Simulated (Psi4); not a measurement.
# InHF2 (SMILES [F][InH][F]): a chain of runs

Wanted: a structure relaxation (HF/3-21G), then vibrational wavenumbers, then a single-point energy (MP2/def2-TZVPP) of InHF2. 

Program for the calculation: Psi4 1.11.

### Step 1. The system as given

InHF2 has 4 atoms, charge 0, and is taken as a singlet. As SMILES, `[F][InH][F]`. Geometry: relaxed at PBE0-D4/def2-TZVP. The run starts from this shape.

Bond lengths: F1–In2 1.935 Å, In2–F3 1.935 Å, In2–H4 1.681 Å. Angles: F1–In2–F3 106.8°, F1–In2–H4 126.6°, F3–In2–H4 126.6°.

### Step 2. A structure relaxation at HF/3-21G (run 1)

Input file f2hin.inp:

```
memory 1.6 GB

molecule {
  0 1
  F     -1.694300    -0.668800     0.241700
  In     0.043800     0.113800    -0.088400
  F      1.340800    -1.004700     0.811200
  H      0.365400     1.499400    -0.984800
  units angstrom
}

set globals {
  geom_maxiter 60
  scf_type     pk
}

e, wfn = opt("scf/3-21G", return_wfn=True)
print_variables()
```

Run with:

```console
$ psi4 -i f2hin.inp -o f2hin.out -n 1
```

f2hin.out:

```text
[...]
  Running in c1 symmetry.
[...]
  Nuclear repulsion =  273.430722790480957
[...]
  Multiplicity = 1
[...]
  Nalpha       = 34
  Nbeta        = 34
[...]
    Number of basis functions: 53
[...]
   @RHF iter   1: -5913.30842790269617   -4.92650e+00   1.36898e-02 ADIIS/DIIS
[...]
   @RHF iter   6: -5913.53091549663623   -1.00044e-11   7.51467e-09 DIIS
[...]
  @RHF Final Energy: -5913.53091549663623
   => Energetics <=
    Nuclear Repulsion Energy =            276.6194153313630295
    One-Electron Energy =               -8724.1393235598188767
    Two-Electron Energy =                2533.9889927318204172
    Total Energy =                      -5913.5309154966362257
[...]
 Multipole Moments:
 ------------------------------------------------------------------------------------
     Multipole            Electronic (a.u.)      Nuclear  (a.u.)        Total (a.u.)
 ------------------------------------------------------------------------------------
 L = 1.  Multiply by 2.5417464519 to convert [e a0] to [Debye]
 Dipole X            :          0.3746841           -0.1422817            0.2324024
 Dipole Y            :          1.6169105           -0.6143412            1.0025694
 Dipole Z            :         -1.0431375            0.3959251           -0.6472124
 Magnitude           :                                                    1.2157467
[...]
  -Total Gradient:
     Atom            X                  Y                   Z
    ------   -----------------  -----------------  -----------------
       1        0.000015041560    -0.000026500538     0.000009697837
       2        0.000020921529     0.000116045136    -0.000043402068
       3       -0.000022743317    -0.000022247884     0.000002560215
       4       -0.000013219787    -0.000067296436     0.000031144124
[...]
```

On the terminal:

```text
Optimizer: Optimization complete!
```

Run time: 8.4 s. Hardware: 1 thread of Intel Xeon Platinum 8375C at 2.90GHz (Ice Lake), shared host; peak memory 0.22 GiB.

Steps, from the record of the run:

| step | energy from the first frame kept (eV) | largest force (eV/Å) |
| --- | --- | --- |
| 0 | 0.0000 | 1.7646 |
| 1 | -0.0288 | 0.8709 |
| 2 | -0.0414 | 0.0881 |
| 3 | -0.0421 | 0.0412 |
| 4 | -0.0373 | 0.1829 |
| 5 | -0.0422 | 0.0222 |
| 6 | -0.0422 | 0.0065 |

After the run. Bond lengths: F1–In2 1.906 Å, In2–F3 1.906 Å, In2–H4 1.731 Å. Angles: F1–In2–F3 108.3°, F1–In2–H4 125.9°, F3–In2–H4 125.9°.

### Step 3. Vibrational wavenumbers at HF/3-21G (run 2)

Input file f2hin.dat:

```
memory 1600 MB

molecule mol {
  0 1
  F     -1.681016    -0.647564     0.228623
  In     0.042023     0.106194    -0.083384
  F      1.337853    -0.981682     0.795088
  H      0.373077     1.532374    -1.006448
  units angstrom
}

set {
  basis 3-21G
  reference rhf
  t 298.15
  scf_type pk
  rotational_symmetry_number 2
}

e_tot, wfn = frequencies("hf", return_wfn=True)
```

Run with:

```console
$ psi4 -n 1 f2hin.dat f2hin.out
```

f2hin.out:

```text
[...]
  Running in c1 symmetry.
[...]
  Nuclear repulsion =  276.619395212732400
[...]
  Multiplicity = 1
[...]
  Nalpha       = 34
  Nbeta        = 34
[...]
    Number of basis functions: 53
[...]
   @RHF iter   1: -5913.30146811167742   -4.88098e+00   1.37706e-02 ADIIS/DIIS
[...]
  -Total Gradient:
     Atom            X                  Y                   Z
    ------   -----------------  -----------------  -----------------
       1        0.000014912724    -0.000026568252     0.000009733250
       2        0.000020987454     0.000116278302    -0.000043555394
       3       -0.000022674649    -0.000022300085     0.000002607530
       4       -0.000013225523    -0.000067410017     0.000031214483
[...]
   @RHF iter  10: -5913.53091549652436   -9.09495e-13   3.24409e-09 DIIS
[...]
  @RHF Final Energy: -5913.53091549652436
   => Energetics <=
    Nuclear Repulsion Energy =            276.6193952127323996
    One-Electron Energy =               -8724.1392834533544374
    Two-Electron Energy =                2533.9889727440977367
    Total Energy =                      -5913.5309154965243579
[...]
  ==> Harmonic Vibrational Analysis <==
[...]
  Freq [cm^-1]                 182.8495            409.9353            557.9747
[...]
  IR activ [km/mol]            45.2156             206.2895            204.7059
[...]
  Freq [cm^-1]                 712.2575            723.1852           1964.5794
[...]
  IR activ [km/mol]            36.4872             44.9126             91.6547
[...]
  Total E_0, Enthalpy at 0 [K]                                                        -5913.52054805 [Eh]
[...]
  Total H, Enthalpy at  298.15 [K]                                                    -5913.51548658 [Eh]
[...]
  Total G, Gibbs energy at  298.15 [K]                                                -5913.54804484 [Eh]
[...]
```

On the terminal:

```text
Warning: used thermodynamics relations inappropriate for low-frequency modes: ['182.8495' '409.9353' '557.9747']
```

Wall time 8.7 s (1 thread of Intel Xeon Platinum 8375C at 2.90GHz (Ice Lake), shared host); peak memory 0.23 GiB.

### Step 4. The energy at MP2/def2-TZVPP (density fitting, core potential, density fitting for correlation) (run 3)

Input file job.in:

```
memory 1600 mb

molecule mol {
  0 1
  F     -3.17665985    -1.22371861     0.43203486
  In     0.07941196     0.20067758    -0.15757292
  F      2.52817577    -1.85511012     1.50249856
  H      0.70501335     2.89576718    -1.90191108
  units au
  symmetry c1
}

set {
  basis def2-TZVPP
  num_frozen_docc 6
}

energy('mp2')
print_variables()
```

Run with:

```console
$ psi4 -n 1 job.in job.out
```

job.out:

```text
[...]
    !!!  WARNING: ECP capability is in beta. Please check occupations closely.  !!!
[...]
  Running in c1 symmetry.
[...]
  Nuclear repulsion =  128.158644291024757
[...]
  Multiplicity = 1
[...]
  Nalpha       = 20
  Nbeta        = 20
[...]
    Number of basis functions: 126
[...]
   @DF-RHF iter   1:  -388.67706241518681   -1.71453e+00   5.00544e-03 DIIS/ADIIS
[...]
   @DF-RHF iter  11:  -388.80854181034141   -2.22258e-11   8.63594e-09 DIIS
[...]
  @DF-RHF Final Energy:  -388.80854181034141
   => Energetics <=
    Nuclear Repulsion Energy =            128.1586442910247570
    One-Electron Energy =                -871.1292944450253799
    Two-Electron Energy =                 354.1621083436592130
    Total Energy =                       -388.8085418103414099
[...]
 Multipole Moments:
 ------------------------------------------------------------------------------------
     Multipole            Electronic (a.u.)      Nuclear  (a.u.)        Total (a.u.)
 ------------------------------------------------------------------------------------
 L = 1.  Multiply by 2.5417464519 to convert [e a0] to [Debye]
 Dipole X            :          3.0764976           -2.8178827            0.2586150
 Dipole Y            :         13.2642060          -12.1487871            1.1154189
 Dipole Z            :         -8.5720328            7.8516875           -0.7203453
 Magnitude           :                                                    1.3527521
[...]
```

Run time: 2.7 s. Hardware: 1 thread of Intel Xeon Platinum 8375C at 2.90GHz (Ice Lake), shared host; peak memory 0.25 GiB.

### Step 5. Summary of results

```
                                                                  quantity             value
                                  run 1, HF/3-21G: total energy at the end    -5913.53092 Eh
                                            run 1, HF/3-21G: dipole moment            3.09 D
                                              run 1, HF/3-21G: HOMO energy         -12.75 eV
                                              run 1, HF/3-21G: LUMO energy           1.15 eV
                                            run 1, HF/3-21G: HOMO–LUMO gap          13.90 eV
                               run 2, HF/3-21G: lowest harmonic wavenumber          183 cm⁻¹
                              run 2, HF/3-21G: highest harmonic wavenumber         1965 cm⁻¹
                                        run 2, HF/3-21G: zero-point energy       27.2 kJ/mol
run 2, HF/3-21G: ideal-gas entropy at 298.15 K (symmetry number 2 as used)  68.5 cal/(mol K)
                                       run 3, MP2/def2-TZVPP: total energy     -389.59556 Eh
                run 3, MP2/def2-TZVPP: HOMO energy (Hartree–Fock orbitals)         -13.39 eV
                run 3, MP2/def2-TZVPP: LUMO energy (Hartree–Fock orbitals)           0.60 eV
              run 3, MP2/def2-TZVPP: HOMO–LUMO gap (Hartree–Fock orbitals)          13.99 eV
        run 3, MP2/def2-TZVPP: correlation energy (6 core orbitals frozen)        -787.0 mEh
```

**Reading.** The optimisation (run 1, HF/3-21G) took 7 steps and changed the energy by -0.042 eV. Relativity is left out (run 1, HF/3-21G) although the molecule holds a heavy atom. All 6 modes are real, so the shape is a minimum at this level. Relativity is left out (run 2, HF/3-21G) although the molecule holds a heavy atom.
